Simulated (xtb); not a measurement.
# GFN1-xTB run of CH7BGaNSi (SMILES B[N]1C[SiH2][GaH]1)

What is the vertical singlet–triplet gap of CH7BGaNSi at GFN1-xTB? 

Program for the calculation: xtb 6.7.1.

21 further runs of the same task are left out: 21 set aside as unsound or not needed.

### Step 1. The structure to begin with

CH7BGaNSi has 12 atoms, charge 0, and is taken as a singlet. SMILES: `B[N]1C[SiH2][GaH]1`. Geometry: a GFN2-xTB relaxation, a rough one for these elements and not checked as a minimum.

Bond lengths: B1–N2 1.388 Å, N2–C3 1.473 Å, C3–Si4 1.940 Å, N2–Ga5 1.938 Å, Si4–Ga5 2.435 Å, B1–H6 1.178 Å, B1–H7 1.178 Å, C3–H8 1.094 Å, C3–H9 1.093 Å, Si4–H10 1.480 Å, Si4–H11 1.480 Å, Ga5–H12 1.636 Å. Some angles: B1–N2–C3 122.7°, B1–N2–Ga5 134.5°, C3–N2–Ga5 102.8°, N2–C3–Si4 105.9°, C3–Si4–Ga5 74.7°, N2–Ga5–Si4 76.6°, N2–B1–H6 116.7°, N2–B1–H7 121.5°, N2–C3–H8 110.4°, N2–C3–H9 110.5°.

### Step 2. Energy and forces at GFN1-xTB

The input, detailed.inp:

```
$chrg 0
$spin 0
$end
```

The input, in.coord:

```
$coord angs
    -1.2482400     1.4212600     0.9158600  B
    -0.3562000     0.6306800     0.2046900  N
    -0.1951700    -0.8115300     0.4581000  C
     1.1362700    -1.4286000    -0.8101100  Si
     0.9015100     0.9582700    -1.2334900  Ga
    -1.2908100     2.5629400     0.6269000  H
    -1.9288700     0.9708700     1.7651600  H
     0.1232300    -0.9841100     1.4900000  H
    -1.1480000    -1.3313100     0.3268700  H
     2.3284700    -2.0077200    -0.1508900  H
     0.6039600    -2.4452800    -1.7452500  H
     1.0738600     2.4645300    -1.8478400  H
$end
```

Command:

```sh
xtb in.coord -I detailed.inp --grad --json --gfn 1 -P 1 | tee run.log
```

The program printed:

```text
* xtb version 6.7.1
[...]
          :  # basis functions                  46          :
[...]
          :  # electrons                        26          :
[...]
          :  Hamiltonian                  GFN1-xTB          :
[...]
          :  net charge                          0          :
          :  unpaired electrons                  0          :
[...]
   *** convergence criteria satisfied after 11 iterations ***
[...]
         ::                     SUMMARY                     ::
         :::::::::::::::::::::::::::::::::::::::::::::::::::::
         :: total energy             -13.605581190061 Eh    ::
         :: gradient norm              0.043939761444 Eh/a0 ::
         :: HOMO-LUMO gap              3.686458796763 eV    ::
         ::.................................................::
         :: SCC energy               -13.732942740107 Eh    ::
         :: -> electrostatic           0.024424552951 Eh    ::
         :: repulsion energy           0.131727714224 Eh    ::
         :: dispersion energy         -0.004366164178 Eh    ::
         :: halogen bond corr.         0.000000000000 Eh    ::
         :: add. restraining           0.000000000000 Eh    ::
         :: total charge               0.000000000000 e     ::
         :::::::::::::::::::::::::::::::::::::::::::::::::::::
[...]
        13        2.0000           -0.3880171             -10.5585 (HOMO)
        14                         -0.2525423              -6.8720 (LUMO)
[...]
     #   Z sym  total        # sym  WBO       # sym  WBO       # sym  WBO
 ---------------------------------------------------------------------------
     1   5 B    3.440 --     2 N    1.423     7 H    0.935     6 H    0.910
                             5 Ga   0.113
     2   7 N    3.370 --     1 B    1.423     3 C    0.940     5 Ga   0.790
                             4 Si   0.148
     3   6 C    3.944 --     4 Si   1.004     2 N    0.940     9 H    0.933
                             8 H    0.933
     4  14 Si   4.035 --     3 C    1.004    10 H    0.891    11 H    0.891
                             5 Ga   0.876     2 N    0.148
     5  31 Ga   2.832 --     4 Si   0.876    12 H    0.815     2 N    0.790
                             1 B    0.113
     6   1 H    0.995 --     1 B    0.910
     7   1 H    0.992 --     1 B    0.935
     8   1 H    1.007 --     3 C    0.933
[...]
          | TOTAL ENERGY              -13.605581190061 Eh   |
          | GRADIENT NORM               0.043939761444 Eh/α |
          | HOMO-LUMO GAP               3.686458796763 eV   |
           -------------------------------------------------
[...]
```

Standard error:

```text
normal termination of xtb
```

It took 0.05 s on 1 thread of Intel Xeon Platinum 8259CL at 2.50GHz (Skylake/Cascade Lake), shared host.

### Step 3. The triplet

The input, .CHRG:

```
0
```

The input, .UHF:

```
2
```

The input, coord:

```
$coord angs
    -1.2482400     1.4212600     0.9158600  B
    -0.3562000     0.6306800     0.2046900  N
    -0.1951700    -0.8115300     0.4581000  C
     1.1362700    -1.4286000    -0.8101100  Si
     0.9015100     0.9582700    -1.2334900  Ga
    -1.2908100     2.5629400     0.6269000  H
    -1.9288700     0.9708700     1.7651600  H
     0.1232300    -0.9841100     1.4900000  H
    -1.1480000    -1.3313100     0.3268700  H
     2.3284700    -2.0077200    -0.1508900  H
     0.6039600    -2.4452800    -1.7452500  H
     1.0738600     2.4645300    -1.8478400  H
$end
```

Command:

```sh
xtb coord --json --grad --gfn1 -P 1 > xtb.out 2> xtb.err
```

The program printed, shortened:

```text
* xtb version 6.7.1
[...]
[WARNING] Please study the warnings concerning your input carefully
-1- prog_main_parseArguments: The use of '--gfn1' is discouraged, please use '--gfn 1' next time
########################################################################
[...]
          :  # basis functions                  46          :
[...]
          :  # electrons                        26          :
[...]
          :  Hamiltonian                  GFN1-xTB          :
[...]
          :  net charge                          0          :
          :  unpaired electrons                  2          :
[...]
   *** convergence criteria satisfied after 13 iterations ***
[...]
         ::                     SUMMARY                     ::
         :::::::::::::::::::::::::::::::::::::::::::::::::::::
         :: total energy             -13.462597924917 Eh    ::
         :: gradient norm              0.048878748669 Eh/a0 ::
         :: HOMO-LUMO gap              0.226601277923 eV    ::
         ::.................................................::
         :: SCC energy               -13.589959474963 Eh    ::
         :: -> electrostatic           0.016005171206 Eh    ::
         :: repulsion energy           0.131727714224 Eh    ::
         :: dispersion energy         -0.004366164178 Eh    ::
         :: halogen bond corr.         0.000000000000 Eh    ::
         :: add. restraining           0.000000000000 Eh    ::
         :: total charge              -0.000000000000 e     ::
         :::::::::::::::::::::::::::::::::::::::::::::::::::::
[...]
        14        0.9877           -0.2402806              -6.5384 (HOMO)
        15        0.0123           -0.2319532              -6.3118 (LUMO)
[...]
          | TOTAL ENERGY              -13.462597924917 Eh   |
          | GRADIENT NORM               0.048878748669 Eh/α |
          | HOMO-LUMO GAP               0.226601277923 eV   |
           -------------------------------------------------
[...]
```

Standard error:

```text
normal termination of xtb
```

Wall time 0.054 s (1 thread of Intel Xeon Platinum 8259CL at 2.50GHz (Skylake/Cascade Lake), shared host).

### Step 4. What came out

At GFN1-xTB:

| quantity | value |
| --- | --- |
| singlet: total energy | -13.60558 Eh |
| singlet: dipole moment | 3.40 D |
| singlet: HOMO energy | -10.56 eV |
| singlet: LUMO energy | -6.87 eV |
| singlet: HOMO–LUMO gap | 3.69 eV |
| singlet: dispersion energy | -11.46 kJ/mol |
| singlet: largest force on an atom | 1.268 eV/Å |
| triplet: total energy | -13.46260 Eh |
| triplet: dipole moment | 3.11 D |
| triplet: HOMO energy (partly filled) | -6.54 eV |
| triplet: LUMO energy | -6.31 eV |
| triplet: dispersion energy | -11.46 kJ/mol |
| triplet: largest force on an atom | 1.478 eV/Å |
| vertical energy of the triplet above the singlet | 3.891 eV |

**Reading.** The method runs without spin polarisation, so open shells lack the exchange term that lowers high spin: such gaps come out too high and can have the wrong sign. The largest force (singlet) is 1.27 eV/Å: the shape isn't a stationary point for this species at this level. At this shape the triplet lies 3.89 eV (375 kJ/mol) above the singlet. Mulliken charges (singlet) run from -0.39 on N2 to +0.35 on Ga5. Mulliken charges (triplet) run from -0.34 on N2 to +0.24 on Ga5.
